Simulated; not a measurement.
# Ta3Si2: one candidate structure, part 3 of 3

Aim: relax Ta3Si2 from this start, A-type sesquioxide type (P-3m1, No. 164), and see where it ends.

DFT PBE, scalar-relativistic, plane waves, PAW. The steps go on from the part before.

## 4. Relaxing cell and atoms

input.yaml reads:

```yaml
crystal:
  lattice:
    - [4.0162123799, 0.0, 0.0]
    - [-2.00810619, 3.478141948, 0.0]
    - [0.0, 0.0, 6.3886410949]
  atoms:
    - { symbol: Ta, position: [0.0, 0.0, 0.0] }
    - { symbol: Ta, position: [0.3333333333, 0.6666666667, 0.6353776821] }
    - { symbol: Ta, position: [0.6666666667, 0.3333333333, 0.3646223179] }
    - { symbol: Si, position: [0.3333333333, 0.6666666667, 0.2061558677] }
    - { symbol: Si, position: [0.6666666667, 0.3333333333, 0.7938441323] }
basis:
  ecutwfc: 420
kpoints:
  mp_grid: { grid: [12, 12, 6] }
hamiltonian:
  xc: pbe
scf:
  occupations: { method: gaussian, width: 0.1 }
output:
  forces: true
  stress: true
  eigenvalues: true
relax:
  adjacent_minimum: "off"
  f_tol: 0.01
  max_steps: 80
  cell: { stress_tol: 0.05 }
```

Started as:

```sh
> dft run input.yaml --threads 1 --pin off --max-ram 2560MiB --backend cpu --events-out ev --progress --plain --runs-dir out
```

Log:

```text
Warning: RAYON_NUM_THREADS=1 ignored (pool sized by the plan → 1); use --threads N
Engine: dft, aarch64-unknown-linux-gnu
Pseudopotentials: kind: paw
Pseudopotential: Ta, paw, valence charge 13, recommended cutoff 420 eV (normal), Ta.paw
Pseudopotential: Si, paw, valence charge 4, recommended cutoff 420 eV (normal), Si.paw
Functional definition: PBE
  parameter kappa = 0.804
  parameter beta = 0.06672455060314922
  exchange = pbe_x(kappa = kappa, mu = beta*pi^2/3)
  correlation = pbe_c(beta = beta)
Crystal: 5 atoms, lattice volume = 89.243 Å³
Basis set: ecut = 420 eV, 1785 PW (Γ), exchange–correlation on 54×54×90 points (8 copies of the dense FFT grid, shifted against one another)
Bands: 29, of which v1, the nominal top of the filled ones, is band 24 counted from 1 (23 counted from 0)
Symmetry: 12 space group operations
Space group: P-3m1 (ITA 164), of the structure as read, at distance tolerance 4.5e-5 Å
k-points: 100 of 864
Non-local potential: Ta, projectors of the file, l = 0: 3, l = 1: 2, l = 2: 2, l = 3: 1
Non-local potential: Si, projectors of the file, l = 0: 2, l = 1: 2, l = 2: 2
PAW form: soft (Blöchl's): semilocal exchange-correlation on the pseudo side does not see the compensation charge
PAW one-centre angular grid: Ta, 590 points (default); XC on 64 Gauss nodes
PAW one-centre angular grid: Si, 110 points (default); XC on 64 Gauss nodes
Initial density: superposition of atomic densities (neutral atoms: chi_scale 0, normalization atom), corrected by the library's trained network
Initial wavefunctions: pseudopotential atomic-orbital guess
Functional: x = pbe(κ = 0.804, μ = 0.2195149727645171), c = pbe(β = 0.06672455060314922)
SCF iter   1: F=—  HF=-31068.408072 eV  |F-HF|=—  |Δ(HF+E_count)|=         —  Δρ=7.53e-3  dr2=1.95e-1  ethr=1.77e-3  ⟨swp⟩=5.5  Hψ=12789  notcnv=0
preconditioner: auto → Kerker (q_TF=auto, 2.452 Å⁻¹)  [metal: Δε(μ)=0.005 eV  Ē_g=5.083 eV  σ=0.100 eV  W_gap=0.03  n_scr=22 (ndim 8)  ℏωp=18.9 eV  f_vac=0.000  D(μ)=3.44/eV (n_scr^D=22)]
SCF iter   2: F=—  HF=-31068.394792 eV  |F-HF|=—  |Δ(HF+E_count)|=   1.33e-2  Δρ=3.88e-3  dr2=4.97e-2  ethr=4.16e-4  ⟨swp⟩=1.1  Hψ=3711  notcnv=0  defer=5
SCF iter   3: F=—  HF=-31068.390215 eV  |F-HF|=—  |Δ(HF+E_count)|=   4.58e-3  Δρ=5.66e-4  dr2=4.54e-4  ethr=1.06e-4  ⟨swp⟩=2.0  Hψ=3063  notcnv=0  defer=5
SCF iter   4: F=—  HF=-31068.390147 eV  |F-HF|=—  |Δ(HF+E_count)|=   6.73e-5  Δρ=1.15e-4  dr2=2.56e-5  ethr=9.66e-7  ⟨swp⟩=2.0  Hψ=3770  notcnv=0  defer=5
SCF iter   5: F=—  HF=-31068.390153 eV  |F-HF|=—  |Δ(HF+E_count)|=   5.58e-6  Δρ=4.23e-5  dr2=3.06e-6  ethr=5.45e-8  ⟨swp⟩=2.0  Hψ=3864  notcnv=0  defer=9
SCF iter   6: F=—  HF=-31068.390152 eV  |F-HF|=—  |Δ(HF+E_count)|=   4.61e-7  Δρ=1.14e-5  dr2=1.77e-7  ethr=6.52e-9  ⟨swp⟩=2.0  Hψ=3823  notcnv=0  defer=9
SCF iter   7: F=-31068.390152 eV  HF=-31068.390152 eV  |F-HF|=1.27e-9  |Δ(HF+E_count)|=   1.44e-8  Δρ=2.85e-6  dr2=9.87e-9  ethr=2.13e-10  ⟨swp⟩=7.7  Hψ=11611  notcnv=0
SCF 1 converged in 7 iterations: F = -31068.390152 eV  dr2 = 9.87e-9
relax step   1: F+E_penalty+E_count = -31068.39015232 eV  Δ(F+E_penalty+E_count) = +0.000e0 eV  max|allowed force component| = 4.520e-2 eV/Å  Δτ_max = 0.0000 Å  P = +0.017 GPa  Ω = 89.243 Å³  (7 SCF iters, dr2 threshold 1.00e-7 eV, accepted)
Crystal: 5 atoms, lattice volume = 89.222 Å³
Initial density: handed on by an earlier stage of this run
Initial wavefunctions: those handed on with the density
iter 1 solved again at ethr=1.61e-5 eV; its pass at ethr=3.10e-3 eV (dr2=7.56e-3 eV) is discarded
SCF iter   1: F=—  HF=-31068.390908 eV  |F-HF|=—  |Δ(HF+E_count)|=         —  Δρ=1.33e-3  dr2=7.59e-3  ethr=1.61e-5  ⟨swp⟩=1.0  Hψ=11920  notcnv=0
preconditioner: auto → Kerker (q_TF=auto, 2.452 Å⁻¹)  [metal: Δε(μ)=0.003 eV  Ē_g=5.073 eV  σ=0.100 eV  W_gap=0.02  n_scr=22 (ndim 8)  ℏωp=18.9 eV  f_vac=0.000  D(μ)=3.46/eV (n_scr^D=22)]
SCF iter   2: F=—  HF=-31068.390376 eV  |F-HF|=—  |Δ(HF+E_count)|=   5.32e-4  Δρ=6.45e-4  dr2=1.84e-3  ethr=1.61e-5  ⟨swp⟩=1.0  Hψ=2900  notcnv=0
SCF iter   3: F=—  HF=-31068.390188 eV  |F-HF|=—  |Δ(HF+E_count)|=   1.88e-4  Δρ=7.90e-5  dr2=1.03e-5  ethr=3.92e-6  ⟨swp⟩=1.8  Hψ=3057  notcnv=0
SCF iter   4: F=—  HF=-31068.390202 eV  |F-HF|=—  |Δ(HF+E_count)|=   1.46e-5  Δρ=1.61e-5  dr2=2.27e-7  ethr=2.19e-8  ⟨swp⟩=2.0  Hψ=4064  notcnv=0
iter 5 did not close the SCF: its close was put off for the readings that it lacked (scf_convergence_deferred on its scf_iter line)
SCF iter   5: F=-31068.390202 eV  HF=-31068.390202 eV  |F-HF|=1.27e-8  |Δ(HF+E_count)|=   1.63e-8  Δρ=3.18e-6  dr2=2.13e-8  ethr=4.83e-10  ⟨swp⟩=2.1  Hψ=3956  notcnv=0
SCF iter   6: F=-31068.390202 eV  HF=-31068.390202 eV  |F-HF|=1.02e-10  |Δ(HF+E_count)|=   1.88e-9  Δρ=7.05e-7  dr2=4.70e-10  ethr=4.54e-11  ⟨swp⟩=2.6  Hψ=9530  notcnv=0
the search or the solves at the SCF's close seem to have found levels that the self-consistency loop had missed (the run counts 1). By its estimate they hold under 1e-12 electrons; where the run keeps them, the occupations were computed again with them
SCF 2 converged in 6 iterations: F = -31068.390202 eV  dr2 = 4.70e-10
relax step   2: F+E_penalty+E_count = -31068.39020217 eV  Δ(F+E_penalty+E_count) = -4.986e-5 eV  max|allowed force component| = 6.686e-2 eV/Å  Δτ_max = 0.0057 Å  P = +0.178 GPa  Ω = 89.222 Å³  energy of the carried Pulay correction = +5.576e-6 eV  (6 SCF iters, dr2 threshold 1.60e-7 eV, accepted)
Crystal: 5 atoms, lattice volume = 89.277 Å³
iter 1 solved again at ethr=4.22e-6 eV; its pass at ethr=3.10e-3 eV (dr2=1.98e-3 eV) is discarded
SCF iter   1: F=—  HF=-31068.390689 eV  |F-HF|=—  |Δ(HF+E_count)|=         —  Δρ=7.04e-4  dr2=1.99e-3  ethr=4.22e-6  ⟨swp⟩=1.0  Hψ=11914  notcnv=0
preconditioner: auto → Kerker (q_TF=auto, 2.452 Å⁻¹)  [metal: Δε(μ)=0.008 eV  Ē_g=5.072 eV  σ=0.100 eV  W_gap=0.05  n_scr=22 (ndim 8)  ℏωp=18.8 eV  f_vac=0.000  D(μ)=3.45/eV (n_scr^D=22)]
SCF iter   2: F=—  HF=-31068.390550 eV  |F-HF|=—  |Δ(HF+E_count)|=   1.39e-4  Δρ=3.45e-4  dr2=4.89e-4  ethr=4.22e-6  ⟨swp⟩=1.0  Hψ=2900  notcnv=0
SCF iter   3: F=—  HF=-31068.390500 eV  |F-HF|=—  |Δ(HF+E_count)|=   5.00e-5  Δρ=4.39e-5  dr2=3.44e-6  ethr=1.04e-6  ⟨swp⟩=1.8  Hψ=3075  notcnv=0
SCF iter   4: F=—  HF=-31068.390511 eV  |F-HF|=—  |Δ(HF+E_count)|=   1.09e-5  Δρ=9.03e-6  dr2=9.17e-8  ethr=7.33e-9  ⟨swp⟩=2.0  Hψ=4029  notcnv=0
iter 5 did not close the SCF: its close was put off for the readings that it lacked (scf_convergence_deferred on its scf_iter line)
SCF iter   5: F=-31068.390511 eV  HF=-31068.390511 eV  |F-HF|=8.23e-9  |Δ(HF+E_count)|=   1.54e-8  Δρ=1.92e-6  dr2=1.11e-8  ethr=1.95e-10  ⟨swp⟩=2.0  Hψ=4085  notcnv=0
SCF iter   6: F=-31068.390511 eV  HF=-31068.390511 eV  |F-HF|=2.84e-10  |Δ(HF+E_count)|=   2.09e-9  Δρ=5.62e-7  dr2=6.08e-10  ethr=2.35e-11  ⟨swp⟩=2.1  Hψ=8373  notcnv=0
SCF 3 converged in 6 iterations: F = -31068.390511 eV  dr2 = 6.08e-10
relax step   3: F+E_penalty+E_count = -31068.39051068 eV  Δ(F+E_penalty+E_count) = -3.085e-4 eV  max|allowed force component| = 6.737e-3 eV/Å  Δτ_max = 0.0040 Å  P = +0.018 GPa  Ω = 89.277 Å³  energy of the carried Pulay correction = -9.288e-6 eV  (6 SCF iters, dr2 threshold 2.79e-7 eV, accepted)
Initial wavefunctions: pseudopotential atomic-orbital guess (no wavefunctions were taken with the density)
iter 1 solved again at ethr=2.57e-8 eV; its pass at ethr=3.10e-3 eV (dr2=1.21e-5 eV) is discarded
SCF iter   1: F=—  HF=-31068.390506 eV  |F-HF|=—  |Δ(HF+E_count)|=         —  Δρ=3.52e-6  dr2=2.15e-9  ethr=2.57e-8  ⟨swp⟩=4.1  Hψ=22786  notcnv=0
preconditioner: auto → Kerker (q_TF=auto, 2.452 Å⁻¹)  [metal: Δε(μ)=0.003 eV  Ē_g=5.070 eV  σ=0.100 eV  W_gap=0.02  n_scr=22 (ndim 8)  ℏωp=18.8 eV  f_vac=0.000  D(μ)=3.46/eV (n_scr^D=22)]
SCF iter   2: F=—  HF=-31068.390518 eV  |F-HF|=—  |Δ(HF+E_count)|=   1.20e-5  Δρ=1.78e-6  dr2=7.00e-10  ethr=4.57e-12  ⟨swp⟩=3.0  Hψ=6324  notcnv=0
SCF iter   3: F=—  HF=-31068.390518 eV  |F-HF|=—  |Δ(HF+E_count)|=  5.93e-10  Δρ=8.53e-7  dr2=2.62e-10  ethr=1.49e-12  ⟨swp⟩=1.0  Hψ=2900  notcnv=0
iter 4 did not close the SCF: its close was put off for the readings that it lacked (scf_convergence_deferred on its scf_iter line)
SCF iter   4: F=-31068.390518 eV  HF=-31068.390518 eV  |F-HF|=2.18e-11  |Δ(HF+E_count)|=  1.46e-10  Δρ=1.14e-7  dr2=2.44e-11  ethr=1.00e-12  ⟨swp⟩=1.9  Hψ=3971  notcnv=0
iter 5 did not close the SCF: its close was put off for the readings that it lacked (scf_convergence_deferred on its scf_iter line)
SCF iter   5: F=-31068.390518 eV  HF=-31068.390518 eV  |F-HF|=7.28e-12  |Δ(HF+E_count)|=  1.46e-11  Δρ=2.46e-8  dr2=5.53e-13  ethr=1.00e-12  ⟨swp⟩=1.0  Hψ=2900  notcnv=0
iter 6 did not close the SCF: its close was put off for the readings that it lacked (scf_convergence_deferred on its scf_iter line)
SCF iter   6: F=-31068.390518 eV  HF=-31068.390518 eV  |F-HF|=2.18e-11  |Δ(HF+E_count)|=    0.00e0  Δρ=6.90e-9  dr2=5.55e-14  ethr=1.00e-12  ⟨swp⟩=1.0  Hψ=2900  notcnv=0
iter 7 did not close the SCF: its close was put off for the readings that it lacked (scf_convergence_deferred on its scf_iter line)
SCF iter   7: F=-31068.390518 eV  HF=-31068.390518 eV  |F-HF|=1.09e-11  |Δ(HF+E_count)|=  3.64e-12  Δρ=3.22e-9  dr2=9.13e-15  ethr=1.00e-12  ⟨swp⟩=1.0  Hψ=2900  notcnv=0
SCF iter   8: F=-31068.390518 eV  HF=-31068.390518 eV  |F-HF|=1.09e-11  |Δ(HF+E_count)|=    0.00e0  Δρ=1.43e-9  dr2=1.50e-15  ethr=1.00e-12  ⟨swp⟩=1.0  Hψ=6217  notcnv=0
SCF 4 converged in 8 iterations: F = -31068.390518 eV  dr2 = 1.50e-15
relax step   4: F+E_penalty+E_count = -31068.39051804 eV  Δ(F+E_penalty+E_count) = -7.361e-6 eV  max|allowed force component| = 6.725e-3 eV/Å  Δτ_max = 0.0000 Å  P = +0.019 GPa  Ω = 89.277 Å³  stress off target by 3.34e-2 GPa  SCF on the basis re-selected at this cell (its energy is not comparable with the rows above)  (8 SCF iters)
basis re-selected at this cell: Δ(F+E_penalty+E_count) = -7.361e-6 eV, ΔP = +0.000 GPa vs the last step (what re-selecting the basis moved, of the pressure what is left beyond the Pulay correction that the steps carried, after the strain that the cell walked since its last selection, with what the two solves' SCF thresholds leave and, on support functions, any second-order correction that the steps lacked; it is no measure of the basis error at this ecutwfc). This SCF's stress stands 3.34e-2 GPa from its target on what of the cell is left free (relax.cell.stress_tol is 5.00e-2 GPa) and its largest allowed force component is 6.72e-3 eV/Å (relax.f_tol is 1.00e-2 eV/Å): within both
SCF converged after 8 iterations
Free energy (F): -31068.390518 eV
Harris-Foulkes:  -31068.390518 eV  (|F-HF|=1.09e-11)
Internal energy: -31068.373233 eV  (E = F + TS)
E sigma→0 (E₀):  -31068.381876 eV
Entropy (-TS):   -0.017285 eV (-3.457 meV/atom)
Fermi energy:    14.818566 eV
--- Per-component energies (eV) ---
  E_band       = -423.017793
  E_kinetic    = 1180.566928
  E_local      = -2261.005511  (includes V_loc(G=0)·N_el)
  E_nonlocal   = 96.200557
  E_hartree    = 806.155856
  E_xc         = -766.792943
  E_vxc        = -706.982471  (∫ρ·V_xc dr)
  E_paw        = -26215.595647  (= ΣΔE_a)
  E_vpaw       = -344.109471  (= ΣTr[D̂ρ^β])
  E_aug_tail   = 0.000464  (compensation charges beyond the density's cutoff)
  E_ewald      = -3907.902936
  E_smearing   = -0.017285  (= −TS)
  E_closure    = 0.000000  (closes the sum)
  Σ components = -31068.390518   (vs F -31068.390518, Δ=0.00e0)
--- Forces (eV/Å), atoms counted from 1 ---
  atom   1  Ta     0.00000000     0.00000000     0.00000000
  atom   2  Ta    -0.00000000     0.00000000     0.00672467
  atom   3  Ta     0.00000000    -0.00000000    -0.00672467
  atom   4  Si    -0.00000000     0.00000000     0.00663553
  atom   5  Si     0.00000000    -0.00000000    -0.00663553
  max |Σ_I F_I| component: 2.31e-17 eV/Å
--- Stress (GPa, compression-positive) ---
        0.033448      -0.000000       0.000000
       -0.000000       0.033448      -0.000000
        0.000000      -0.000000      -0.011115
  P = ⅓ Tr σ = 0.0186 GPa (0.186 kbar)
--- Band table (eV; the first three rows and the last of 100) ---
  k-point 0: bands = ["-53.6989", "-53.0472", "-52.9814", "-20.1990", "-20.1990", "-20.1737", "-19.7128", "-19.7128", "-19.6885", "-19.4422", "-19.4422", "-19.3773", "3.8157", "6.6509", "8.9500", "11.1875", "11.1875", "11.8047", "11.8047", "12.3907", "12.3907", "12.7036", "15.0570", "15.6527", "15.6527", "16.4922", "16.4922", "16.7196", "16.8033"]
  k-point 1: bands = ["-53.6989", "-53.0472", "-52.9813", "-20.1992", "-20.1992", "-20.1751", "-19.7120", "-19.7120", "-19.6830", "-19.4428", "-19.4428", "-19.3815", "3.9280", "6.3570", "9.1022", "10.9808", "10.9808", "12.0596", "12.0596", "12.5742", "12.5742", "12.8208", "14.8762", "15.0874", "15.0874", "16.1261", "16.1261", "16.7842", "17.4205"]
  k-point 2: bands = ["-53.6989", "-53.0473", "-52.9813", "-20.1997", "-20.1997", "-20.1779", "-19.7104", "-19.7104", "-19.6715", "-19.4440", "-19.4440", "-19.3905", "4.2331", "5.7580", "9.3461", "10.7474", "10.7474", "12.3785", "12.3785", "13.0115", "13.0910", "13.0910", "14.4464", "14.4464", "14.6410", "15.2776", "15.2776", "16.5391", "17.8296"]
  k-point 99: bands = ["-53.6979", "-53.0135", "-53.0135", "-20.2377", "-20.2377", "-20.1731", "-19.7725", "-19.7682", "-19.7682", "-19.4126", "-19.3610", "-19.3610", "6.6866", "6.6866", "9.6837", "9.7347", "9.7347", "11.8397", "12.3600", "12.3600", "13.0071", "13.5022", "13.5022", "14.4207", "14.8828", "16.2036", "16.2693", "16.2693", "17.4718"]
--- Relaxed structure (3 steps of the walk, 3 accepted, 1 SCFs on fresh bases) ---
  F+E_penalty+E_count = -31068.39051804 eV   max|allowed force component| = 6.725e-3 eV/Å   (the final SCF, on the basis selected at the relaxed cell)
  cell:  # Å, volume = 89.2765 Å³
    - [4.020191586995869, 2.8896286669374488e-11, -1.568324525609458e-19]
    - [-2.010095793522959, 3.4815880424044527, 7.841622628046308e-20]
    - [-2.494754153085458e-19, -1.8145472536059785e-30, 6.378419270923676]
  atoms:
    - { symbol: Ta, position: [-9.410641324820291e-35, -1.1628199606792365e-34, 2.7153246679667497e-20] }
    - { symbol: Ta, position: [0.3333333333333332, 0.6666666666666666, 0.6351082007440878] }
    - { symbol: Ta, position: [0.6666666666666664, 0.33333333333333326, 0.36489179925591236] }
    - { symbol: Si, position: [0.3333333333333332, 0.6666666666666666, 0.20654539898496127] }
    - { symbol: Si, position: [0.6666666666666664, 0.33333333333333326, 0.7934546010150387] }
```

Wall time 60 s (1 thread of Arm Neoverse V2, shared host); peak memory 0.48 GiB.

The steps of the relaxation:

| step | energy from step 1 (eV/cell) | largest force component (eV/Å) | pressure (GPa) | volume (Å³) |
| --- | --- | --- | --- | --- |
| 1 | 0.0000 | 0.0452 | 0.02 | 89.24 |
| 2 | 0.0000 | 0.0669 | 0.18 | 89.22 |
| 3 | -0.0004 | 0.0067 | 0.02 | 89.28 |
| 4 | -0.0004 | 0.0067 | 0.02 | 89.28 |

Step 1 is the start. Step 4 repeats the geometry before it on a plane-wave basis chosen anew for that cell, so its energy need not be comparable with the rows above.

|  | before | after | change |
| --- | --- | --- | --- |
| a (Å) | 4.016 | 4.020 | +0.1 % |
| b (Å) | 4.016 | 4.020 | +0.1 % |
| c (Å) | 6.389 | 6.378 | -0.2 % |
| volume (Å³/atom) | 17.85 | 17.86 | 0.0 % |
| shortest distance (Å) | 2.530 | 2.531 | 0.0 % |
| space group (0.01 Å) | P-3m1 | P-3m1 | same |

Forces and stress were held to the start's 12 operations: a distortion of lower symmetry was not tested.

## 5. Results

What follows sums up all 3 parts. Changes of volume or cell count from the first structure of part 1.

Formation energies count from the elements, computed with the same settings in runs not shown here.

```
                          quantity                                                                       value
                              cell  a = 4.020 Å, b = 4.020 Å, c = 6.378 Å, α = 90.00°, β = 90.00°, γ = 120.00°
                       space group                                                             P-3m1 (No. 164)
                            volume                                                               17.86 Å³/atom
                   gap on the mesh                                                                none (metal)
formation energy from the elements                                                              -0.002 eV/atom
```

In words: The space group stayed P-3m1, and from the first guess the volume went from 15.61 to 17.86 Å³/atom. Its formation energy is near zero. Spin-orbit coupling is left out for Ta.
